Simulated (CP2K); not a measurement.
# SiNH3ClO (SMILES [NH][SiH](O)Cl): GFN1-xTB

Aim: the energy change on altering one bond length of SiNH3ClO at GFN1-xTB, from 2 runs. 

The results are computed with CP2K 2026.2.

2 further runs of the same task are left out: 2 that didn't finish. Runs told in other sessions of the task aren't counted.

**1. The structure to begin with**

SiNH3ClO has 7 atoms, charge 0, and is taken as a doublet. SMILES: `[NH][SiH](O)Cl`. Geometry: relaxed at PBE0-D4/def2-TZVP. This is one conformer, not always the lowest.

Bond lengths: N1–Si2 1.738 Å, Si2–O3 1.624 Å, Si2–Cl4 2.056 Å, N1–H5 1.022 Å, Si2–H6 1.475 Å, O3–H7 0.960 Å. Angles: N1–Si2–O3 110.0°, N1–Si2–Cl4 103.5°, O3–Si2–Cl4 112.0°, N1–Si2–H6 116.4°, O3–Si2–H6 106.1°, Cl4–Si2–H6 109.1°, Si2–N1–H5 114.8°, Si2–O3–H7 118.0°.

**2. A single-point energy at GFN1-xTB**

The input, molecule.xyz:

```xyz
7

N     -0.309900     1.111500    -0.879100
Si    -0.073900    -0.114300     0.330400
O      1.465600    -0.630300     0.304800
Cl    -1.390000    -1.593900    -0.221000
H     -1.151500     1.677300    -0.756300
H     -0.348600     0.280200     1.724700
H      1.869600    -0.798400    -0.549200
```

The input, calc.inp:

```
&FORCE_EVAL
   METHOD QS
   &DFT
      MULTIPLICITY 2
      UNRESTRICTED_KOHN_SHAM T
      &QS
         METHOD XTB
         EPS_DEFAULT 1.0E-10
         &XTB
            GFN_TYPE 1
            CHECK_ATOMIC_CHARGES F
         &END XTB
      &END QS
      &POISSON
         PERIODIC NONE
         POISSON_SOLVER ANALYTIC
      &END POISSON
      &SCF
         SCF_GUESS ATOMIC
         EPS_SCF 1.0E-07
         MAX_SCF 30
         &OT
            MINIMIZER DIIS
            PRECONDITIONER FULL_ALL
         &END OT
         &OUTER_SCF
            EPS_SCF 1.0E-07
            MAX_SCF 8
         &END OUTER_SCF
      &END SCF
      &PRINT
         &MOMENTS
            PERIODIC F
            REFERENCE COM
            MAX_MOMENT 1
         &END MOMENTS
         &MO_CUBES
            NLUMO 3
            NHOMO -1
            WRITE_CUBE F
         &END MO_CUBES
         &HIRSHFELD OFF
         &END HIRSHFELD
      &END PRINT
   &END DFT
   &SUBSYS
      &CELL
         ABC 19.3 19.3 18.6
         PERIODIC NONE
      &END CELL
      &TOPOLOGY
         COORD_FILE_NAME molecule.xyz
         COORD_FILE_FORMAT XYZ
         &CENTER_COORDINATES
         &END CENTER_COORDINATES
      &END TOPOLOGY
   &END SUBSYS
&END FORCE_EVAL

&GLOBAL
   PROJECT_NAME calc
   RUN_TYPE ENERGY
   PRINT_LEVEL MEDIUM
&END GLOBAL
```

On the command line:

```sh
OMP_NUM_THREADS=1 cp2k.psmp calc.inp > calc.out
```

Output (excerpt; [...] marks lines left out):

```text
CP2K| version string:                                       CP2K version 2026.2
[...]
 GLOBAL| Method name                                                        CP2K
[...]
 GLOBAL| Run type                                                         ENERGY
[...]
                             - Atoms:                                          7
[...]
                             - Spherical basis functions:                     32
[...]
 Number of electrons:                                                         13
[...]
     1 OT DIIS     0.15E+00    0.0     0.06725778       -15.5195410282 -1.55E+01
[...]
     5 OT DIIS     0.15E+00    0.0     0.00000009       -15.7120595389 -6.58E-12
  *** SCF run converged in     5 steps ***
[...]
 TB_DIPOLE| Moment [Debye]         -0.30512088       0.23360076      -0.49129154
 TB_DIPOLE| Derivative [a.u.]       0.00000000       0.00000000       0.00000000
[...]
 ENERGY| Total FORCE_EVAL ( QS ) energy [hartree]            -15.712059538943503
[...]
```

It took 0.72 s on 1 thread of Arm Neoverse V2, shared host.

**3. The distorted shape, same level**

The input, molecule.xyz:

```xyz
7

N      0.110918     0.828588    -0.940503
Si     0.346918    -0.397212     0.268997
O      1.886418    -0.913212     0.243397
Cl    -0.969182    -1.876812    -0.282403
H     -1.151500     1.677300    -0.756300
H      0.072218    -0.002712     1.663297
H      2.290418    -1.081312    -0.610603
```

The input, gas.inp:

```
&GLOBAL
   PROJECT_NAME gas
   RUN_TYPE ENERGY
   PRINT_LEVEL MEDIUM
&END GLOBAL

&FORCE_EVAL
   METHOD QUICKSTEP
   &DFT
      MULTIPLICITY 2
      UKS T
      &QS
         METHOD XTB
         EPS_DEFAULT 1.0E-10
         &XTB
            GFN_TYPE 1
            CHECK_ATOMIC_CHARGES F
         &END XTB
      &END QS
      &POISSON
         PERIODIC NONE
         POISSON_SOLVER ANALYTIC
      &END POISSON
      &SCF
         SCF_GUESS ATOMIC
         EPS_SCF 1.0E-07
         MAX_SCF 30
         &OT
            MINIMIZER DIIS
            PRECONDITIONER FULL_ALL
         &END OT
         &OUTER_SCF
            EPS_SCF 1.0E-07
            MAX_SCF 8
         &END OUTER_SCF
      &END SCF
      &PRINT
         &MOMENTS
            PERIODIC F
            REFERENCE COM
            MAX_MOMENT 1
         &END MOMENTS
         &MO_CUBES
            NLUMO 3
            NHOMO -1
            WRITE_CUBE F
         &END MO_CUBES
         &HIRSHFELD OFF
         &END HIRSHFELD
      &END PRINT
   &END DFT
   &SUBSYS
      &CELL
         ABC 19.4 19.6 18.6
         PERIODIC NONE
      &END CELL
      &TOPOLOGY
         COORD_FILE_NAME molecule.xyz
         COORD_FILE_FORMAT XYZ
         &CENTER_COORDINATES
         &END CENTER_COORDINATES
      &END TOPOLOGY
   &END SUBSYS
&END FORCE_EVAL
```

On the command line:

```sh
OMP_NUM_THREADS=1 cp2k.psmp gas.inp > gas.out
```

Output (excerpt; [...] marks lines left out):

```text
CP2K| version string:                                       CP2K version 2026.2
[...]
 GLOBAL| Method name                                                        CP2K
[...]
 GLOBAL| Run type                                                         ENERGY
[...]
                             - Atoms:                                          7
[...]
                             - Spherical basis functions:                     32
[...]
 Number of electrons:                                                         13
[...]
     1 OT DIIS     0.15E+00    0.0     0.07680885       -15.3985772805 -1.54E+01
[...]
     6 OT DIIS     0.15E+00    0.0     0.00000007       -15.6340664442 -1.82E-11
  *** SCF run converged in     6 steps ***
[...]
 TB_DIPOLE| Moment [Debye]         -0.31858920       0.23976065      -0.49294582
 TB_DIPOLE| Derivative [a.u.]       0.00000000       0.00000000       0.00000000
[...]
 ENERGY| Total FORCE_EVAL ( QS ) energy [hartree]            -15.634066444170429
[...]
```

It took 0.68 s on 1 thread of Arm Neoverse V2, shared host.

**4. Outcome**

At GFN1-xTB:

```
                                                         quantity         value
                                        first shape: total energy  -15.71206 Eh
           first shape: dipole moment (from atomic charges alone)        0.62 D
                  first shape: HOMO energy (highest over α and β)     -11.05 eV
                                   first shape: dispersion energy  -5.91 kJ/mol
                                    distorted shape: total energy  -15.63407 Eh
       distorted shape: dipole moment (from atomic charges alone)        0.63 D
              distorted shape: HOMO energy (highest over α and β)     -11.07 eV
                               distorted shape: dispersion energy  -6.38 kJ/mol
energy change with the N1–H5 bond stretched from 1.022 to 1.532 Å      2.122 eV
```

What this shows: With the N1–H5 bond stretched from 1.022 to 1.532 Å the energy rises by 2.12 eV (49 kcal/mol). The first shape isn't relaxed at this level, so the change isn't measured from a minimum. The dipole (first shape) comes from point charges on the atoms alone, without atomic dipoles, so it is partial. The dipole (distorted shape) comes from point charges on the atoms alone, without atomic dipoles, so it is partial.
